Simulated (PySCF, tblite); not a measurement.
# C₄H₁₀GeOSi: geometry, infrared bands and NMR shifts

Aim: predict the infrared bands and NMR shifts of C₄H₁₀GeOSi (`C#C[Si@@H](OC)[GeH2][CH3]`).

Computed with tblite 0.8.0 and PySCF 2.14.0, with density-fitted response routines of our own, on a single molecule in the gas phase. Atoms count from 0, in the outputs and in this text.

## 1. The molecule as given

17 atoms, charge 0, multiplicity 1; geometry from: force field or distance geometry start.

Bonds of the start (Å): C0–C1 1.20, C1–Si2 1.85, Si2–O3 1.70, O3–C4 1.41, Si2–Ge5 2.29, Ge5–C6 1.93, C0–H7 1.07, Si2–H8 1.48, C4–H9 1.11, C4–H10 1.11, C4–H11 1.12, Ge5–H12 1.57, Ge5–H13 1.56, C6–H14 1.09, C6–H15 1.12, C6–H16 1.13.

## 2. Geometry optimisation with GFN2-xTB

Job settings and geometry (Å):

```
{"job": {"kind": "relax", "xc": "GFN2-xTB", "basis": "xTB"}, "charge": 0, "multiplicity": 1}
C     -0.530600     3.116400    -0.852600
C     -0.545700     2.044000    -0.312200
Si    -0.515300     0.392600     0.510300
O     -1.290900    -0.699500    -0.535700
C     -2.620900    -0.806300    -0.066400
Ge     1.666800    -0.143500     0.964300
C      2.428600    -1.440100    -0.237900
H     -0.512900     4.074300    -1.331500
H     -1.312000     0.428500     1.754500
H     -3.006500     0.168800     0.297900
H     -3.298000    -1.186700    -0.856400
H     -2.684700    -1.519900     0.788900
H      2.499200     1.172400     0.758700
H      1.848000    -0.555200     2.454900
H      2.051400    -1.313700    -1.251800
H      2.282700    -2.491900     0.117500
H      3.533800    -1.228100    -0.264200
```

The run is started by

```
> OMP_NUM_THREADS=1 python probes_run.py task.json out
```

The driver reads the jobs from task.json and runs them one after another.

The log of the run:

```text
step      E/eV     max force
  0    -580.15207    1.989
  1    -580.29738    1.268
  2    -580.29100    4.158
  3    -580.38729    0.638
  4    -580.41141    0.432
  5    -580.46129    0.589
  6    -580.49074    0.722
  7    -580.52381    0.579
  8    -580.55994    0.483
  9    -580.59415    0.374
 10    -580.62213    0.402
 11    -580.63978    0.306
 12    -580.65290    0.279
 13    -580.66804    0.328
 14    -580.68143    0.305
 15    -580.69088    0.239
 16    -580.69788    0.220
 17    -580.70510    0.268
 18    -580.71476    0.272
 19    -580.72496    0.256
 20    -580.73261    0.212
 21    -580.73764    0.154
 22    -580.74125    0.176
 23    -580.74449    0.179
 24    -580.74745    0.139
 25    -580.74934    0.088
 26    -580.75059    0.092
 27    -580.75203    0.117
 28    -580.75422    0.161
 29    -580.75730    0.150
 30    -580.76053    0.139
 31    -580.76282    0.087
 32    -580.76412    0.086
 33    -580.76504    0.092
 34    -580.76595    0.078
 35    -580.76692    0.069
 36    -580.76797    0.133
 37    -580.76919    0.165
 38    -580.77136    0.168
 39    -580.77400    0.137
 40    -580.77670    0.111
 41    -580.77903    0.116
 42    -580.78125    0.112
 43    -580.78370    0.145
 44    -580.78643    0.144
 45    -580.78907    0.099
 46    -580.79122    0.106
 47    -580.79295    0.101
 48    -580.79458    0.085
 49    -580.79598    0.104
 50    -580.79708    0.129
 51    -580.79815    0.094
 52    -580.79924    0.066
 53    -580.80000    0.063
 54    -580.80114    0.084
 55    -580.80195    0.059
 56    -580.80252    0.057
 57    -580.80293    0.055
 58    -580.80332    0.054
 59    -580.80382    0.066
 60    -580.80437    0.046
 61    -580.80493    0.057
 62    -580.80544    0.059
 63    -580.80595    0.056
 64    -580.80647    0.055
 65    -580.80696    0.045
 66    -580.80732    0.037
 67    -580.80759    0.039
 68    -580.80780    0.034
 69    -580.80802    0.036
 70    -580.80830    0.039
 71    -580.80858    0.042
 72    -580.80882    0.038
 73    -580.80898    0.037
 74    -580.80910    0.031
 75    -580.80923    0.028
 76    -580.80937    0.026
 77    -580.80953    0.027
 78    -580.80970    0.032
 79    -580.80994    0.037
 80    -580.81024    0.041
 81    -580.81055    0.038
 82    -580.81082    0.037
 83    -580.81108    0.040
 84    -580.81139    0.049
 85    -580.81183    0.058
 86    -580.81237    0.061
 87    -580.81292    0.066
 88    -580.81343    0.068
 89    -580.81392    0.061
 90    -580.81434    0.048
 91    -580.81462    0.038
 92    -580.81480    0.037
 93    -580.81495    0.040
 94    -580.81518    0.043
 95    -580.81561    0.042
 96    -580.81586    0.029
 97    -580.81599    0.029
 98    -580.81610    0.030
 99    -580.81628    0.037
100    -580.81654    0.046
101    -580.81679    0.038
102    -580.81692    0.061
103    -580.81701    0.028
104    -580.81709    0.070
105    -580.81717    0.021
106    -580.81725    0.018
107    -580.81753    0.050
108    -580.81781    0.040
109    -580.81838    0.058
110    -580.81907    0.062
111    -580.81980    0.049
112    -580.82026    0.057
113    -580.82053    0.056
114    -580.82107    0.062
115    -580.82176    0.080
116    -580.82267    0.076
117    -580.82323    0.058
118    -580.82373    0.062
119    -580.82427    0.055
120    -580.82478    0.089
121    -580.82541    0.092
122    -580.82597    0.065
123    -580.82643    0.058
124    -580.82677    0.048
125    -580.82726    0.071
126    -580.82803    0.070
127    -580.82862    0.044
128    -580.82878    0.029
129    -580.82891    0.039
130    -580.82902    0.028
131    -580.82915    0.019
132    -580.82919    0.014
133    -580.82922    0.009
```

Relaxation path: (not every step is listed) (the energy doesn't fall at every step)

```
step  energy from step 0 (eV)  largest force (eV/Å)
   0                   0.0000                1.9894
   1                  -0.1453                1.2681
   2                  -0.1389                4.1582
   3                  -0.2352                0.6381
   4                  -0.2593                0.4320
   5                  -0.3092                0.5891
   6                  -0.3387                0.7219
   7                  -0.3717                0.5795
   8                  -0.4079                0.4829
  20                  -0.5805                0.2119
  32                  -0.6121                0.0863
  44                  -0.6344                0.1435
  56                  -0.6504                0.0573
  68                  -0.6557                0.0339
  80                  -0.6582                0.0412
  92                  -0.6627                0.0372
 104                  -0.6650                0.0704
 116                  -0.6706                0.0759
 128                  -0.6767                0.0292
 129                  -0.6768                0.0391
 130                  -0.6770                0.0279
 131                  -0.6771                0.0190
 132                  -0.6771                0.0137
 133                  -0.6771                0.0095
```

Close pairs (by a distance rule), those that changed most:

| bond | before (Å) | after (Å) | change (Å) |
| --- | --- | --- | --- |
| Si2–O3 | 1.700 | 1.625 | -0.074 |
| Ge5–H12 | 1.571 | 1.511 | -0.059 |
| Ge5–C6 | 1.925 | 1.972 | +0.047 |
| Ge5–H13 | 1.557 | 1.513 | -0.044 |
| C6–H16 | 1.126 | 1.087 | -0.038 |
| C6–H15 | 1.120 | 1.087 | -0.033 |
| Si2–Ge5 | 2.292 | 2.324 | +0.032 |
| C4–H11 | 1.116 | 1.093 | -0.023 |

The end geometry stands in the next job.

## 3. Harmonic vibrations with GFN2-xTB

Job settings and geometry (Å):

```
{"job": {"kind": "ir", "xc": "GFN2-xTB", "basis": "xTB"}, "charge": 0, "multiplicity": 1}
C     -0.870031     3.119059    -0.754827
C     -0.718079     2.129511    -0.087808
Si    -0.457547     0.558462     0.873655
O     -1.153300    -0.704869     0.124484
C     -2.498380    -0.844468    -0.211789
Ge     1.769833    -0.101078     0.948646
C      2.351326    -1.505114    -0.308065
H     -1.003540     3.992633    -1.327323
H     -1.092799     0.820210     2.176098
H     -2.841948     0.013084    -0.794535
H     -2.610186    -1.753854    -0.802992
H     -3.112455    -0.922121     0.688473
H      2.678830     1.088566     0.742673
H      2.171765    -0.543079     2.339098
H      2.290361    -1.144866    -1.332342
H      1.712411    -2.380532    -0.222034
H      3.376742    -1.809513    -0.112937
```

The log of the run:

```text
mode    cm-1     km/mol
  1       9.5      0.71
  2      65.6      0.43
  3      72.8      0.51
  4      86.1      0.02
  5      96.3      0.41
  6     126.5      0.35
  7     142.1      5.04
  8     162.6      2.34
  9     233.4      6.25
 10     252.8     17.14
 11     312.5     38.15
 12     346.7     14.62
 13     401.4     13.39
 14     578.6     32.69
 15     583.6     56.40
 16     631.6    281.34
 17     636.2      6.66
 18     658.4     85.12
 19     676.7     86.42
 20     690.5    117.96
 21     699.5    181.38
 22     777.2    116.82
 23     814.1    200.27
 24     830.8     96.74
 25     887.4    233.13
 26    1130.6    163.60
 27    1137.2      4.58
 28    1152.4     55.68
 29    1323.3      1.77
 30    1419.6      0.02
 31    1460.4      0.26
 32    1463.3      0.41
 33    1483.4      4.53
 34    1491.1      1.69
 35    1887.2    434.55
 36    1952.6    609.10
 37    2148.9    330.53
 38    2199.2     30.68
 39    2955.0     38.75
 40    2968.1     38.23
 41    2994.9     26.29
 42    3008.8     28.58
 43    3009.2     26.14
 44    3013.2     19.29
 45    3346.8      1.27
```

Which atoms move in the most intense modes:

| cm⁻¹ | km/mol | atoms |
| --- | --- | --- |
| 632 | 281.3 | H13 37 %, H8 20 %, H12 18 % |
| 700 | 181.4 | H8 43 %, H7 27 %, Si2 12 % |
| 814 | 200.3 | H16 36 %, C6 15 %, H13 13 %, H14 12 % |
| 887 | 233.1 | H12 50 %, H13 47 % |
| 1131 | 163.6 | O3 45 %, C4 36 % |
| 1887 | 434.6 | H13 64 %, H12 35 % |
| 1953 | 609.1 | H12 64 %, H13 34 % |
| 2149 | 330.5 | H8 97 % |

## 4. Nuclear shieldings: PBE0/pcSseg-1

The job, as its differences from that of step 3:

```diff
@@ -1,2 +1,2 @@
-{"job": {"kind": "ir", "xc": "GFN2-xTB", "basis": "xTB"}, "charge": 0, "multiplicity": 1}
+{"job": {"kind": "nmr", "xc": "PBE0", "basis": "pcSseg-1"}, "charge": 0, "multiplicity": 1}
 C     -0.870031     3.119059    -0.754827
```

Method: GIAO PBE0/pcSseg-1 NMR shielding, non-relativistic, gas phase.

The log of the run:

```text
coarse grid: 64448 points
cycle   1  E = -2599.0656316306  dE = -2.446e-02  |g| = 1.110e+00  |ddm| = 3.841e+00
cycle   2  E = -2598.9077844652  dE =  1.578e-01  |g| = 1.394e+00  |ddm| = 1.904e+00
cycle   3  E = -2599.2027248972  dE = -2.949e-01  |g| = 2.402e-01  |ddm| = 1.385e+00
cycle   4  E = -2599.2125564538  dE = -9.832e-03  |g| = 6.983e-02  |ddm| = 2.276e-01
cycle   5  E = -2599.2131782593  dE = -6.218e-04  |g| = 2.388e-02  |ddm| = 6.736e-02
cycle   6  E = -2599.2132996626  dE = -1.214e-04  |g| = 1.074e-02  |ddm| = 2.229e-02
cycle   7  E = -2599.2133263292  dE = -2.667e-05  |g| = 1.700e-03  |ddm| = 8.168e-03
cycle   8  E = -2599.2133270328  dE = -7.035e-07  |g| = 4.556e-04  |ddm| = 1.877e-03
final grid: 134728 points
cycle   9  E = -2599.2132654245  dE = -9.441e-10  |g| = 5.741e-04  |ddm| = 2.164e-03
cycle  10  E = -2599.2132652856  dE =  1.390e-07  |g| = 9.322e-04  |ddm| = 1.295e-03
cycle  11  E = -2599.2132655049  dE = -2.194e-07  |g| = 2.142e-04  |ddm| = 7.691e-04
cycle  12  E = -2599.2132655167  dE = -1.178e-08  |g| = 1.603e-05  |ddm| = 1.665e-04
cycle  13  E = -2599.2132655168  dE = -6.366e-11  |g| = 5.232e-06  |ddm| = 1.892e-05
converged SCF energy = -2599.2132655168

GIAO shielding tensors (ppm)
atom      isotropic    diamagn.    paramagn.     s11        s22        s33       span
  0 C       81.445     260.460    -179.015      0.067      6.071    238.196    238.129
  1 C       96.957     262.247    -165.290     -1.688      1.890    290.668    292.355
  2 Si     379.865     881.016    -501.151    309.330    369.609    460.658    151.328
  3 O      331.622     400.668     -69.046    284.006    330.846    380.013     96.007
  4 C      132.333     240.864    -108.531    103.472    107.752    185.775     82.304
  5 Ge    1600.861    2758.904   -1158.043   1514.862   1571.389   1716.332    201.471
  6 C      195.640     251.948     -56.308    193.128    194.535    199.257      6.129
  7 H       29.512      33.156      -3.643     24.543     24.820     39.174     14.631
  8 H       26.356      28.006      -1.650     23.684     24.210     31.175      7.491
  9 H       27.813      28.280      -0.467     23.182     26.386     33.872     10.690
 10 H       27.770      27.999      -0.228     23.029     25.617     34.666     11.637
 11 H       28.109      26.991       1.118     24.018     25.351     34.958     10.940
 12 H       28.228      30.564      -2.335     21.739     23.209     39.737     17.998
 13 H       28.112      30.076      -1.964     21.401     22.880     40.057     18.656
 14 H       31.286      32.076      -0.791     25.852     28.757     39.249     13.398
 15 H       31.252      31.680      -0.428     25.432     29.196     39.127     13.694
 16 H       31.361      28.316       3.045     25.653     27.858     40.571     14.918
```

Wall time 67 s (1 thread of Intel Xeon at 2.70GHz, shared host); peak memory 0.87 GiB.

Shifts follow as δ = σ(reference) − σ, with reference shieldings (ppm) from runs at the same level and on the same kind of geometry: ¹H TMS 31.72, ¹³C TMS 186.9, ²⁹Si TMS 349.2, ¹⁷O H2O 336.1, ⁷³Ge GeMe4 1331. The references are single molecules in the gas phase, so shifts against H2O, NH3, PH3, H3PO4 or CFCl3 are not on the usual liquid scales and can be off by tens of ppm. Atoms listed in one row are averaged.

```
        atoms                               environment  σ (ppm)  δ (ppm)
           C0                    terminal alkyne carbon     81.4    105.5
           C1                             alkyne carbon     97.0     90.0
           C4                 methyl carbon bonded to O    132.3     54.6
           C6                methyl carbon bonded to Ge    195.6     -8.7
           H8  hydrogen on a silicon bonded to C, Ge, O    26.36     5.36
 H9, H10, H11   hydrogen on a methyl carbon bonded to O    27.90     3.82
          H13   hydrogen on a germanium bonded to C, Si    28.11     3.60
          H12   hydrogen on a germanium bonded to C, Si    28.23     3.49
           H7      hydrogen on a terminal alkyne carbon    29.51     2.20
H14, H15, H16  hydrogen on a methyl carbon bonded to Ge    31.30     0.42
          Si2             silicon bonded to C, Ge, O, H    379.9    -30.7
           O3                    oxygen bonded to C, Si    331.6      4.5
          Ge5            germanium bonded to C, Si, 2 H     1601     -270
```

Charges from the same density, by scheme (e):

```
atoms  Mulliken    IAO  Hirshfeld  ESP fit
   C0     -0.20  -0.19      -0.08    -0.39
   C1     -0.21  -0.34      -0.16    -0.06
  Si2      0.98   0.89       0.35     0.27
   O3     -0.63  -0.64      -0.22    -0.22
   C4     -0.01  -0.20      -0.03    -0.26
  Ge5     -0.10   0.35       0.24     0.35
   C6     -0.54  -0.66      -0.20    -0.46
```

Mayer bond orders: C0–C1 2.55, C1–Si2 0.88, Si2–O3 1.01, O3–C4 0.89, Si2–Ge5 0.85, Ge5–C6 1.00.

## 5. Summary of results

| quantity | value |
| --- | --- |
| strongest single infrared mode (GFN2-xTB) | 1953 cm⁻¹, 609 km/mol |
| zero-point energy (GFN2-xTB) | 74.8 kcal/mol |
| ¹³C shifts against TMS (PBE0/pcSseg-1) | 105.5, 90.0, 54.6, -8.7 ppm |
| ¹H shifts against TMS (PBE0/pcSseg-1, means over atoms taken as alike) | 5.36, 3.82, 3.60, 3.49, 2.20, 0.42 ppm |
| ²⁹Si shifts against TMS (PBE0/pcSseg-1) | -30.7 ppm |
| ¹⁷O shifts against H2O (PBE0/pcSseg-1) | 4.5 ppm |
| ⁷³Ge shifts against GeMe4 (PBE0/pcSseg-1) | -270 ppm |

In words: Relaxing lowered the energy by 0.677 eV in 133 steps; the close pair that moved most is Si2–O3, from 1.700 to 1.625 Å. All 45 modes are real, so the xTB geometry is a minimum. The strongest single mode, at 1953 cm⁻¹, moves mainly H12 and H13. Unscaled tight-binding wavenumbers are off by several per cent, some by more. Its intensities can rank the bands wrongly. At PBE0/pcSseg-1: The largest span, 292 ppm, is at C1, where the paramagnetic term is -165 ppm. Spin-orbit coupling is left out, which matters for shieldings and couplings at and beside the heavy atoms.
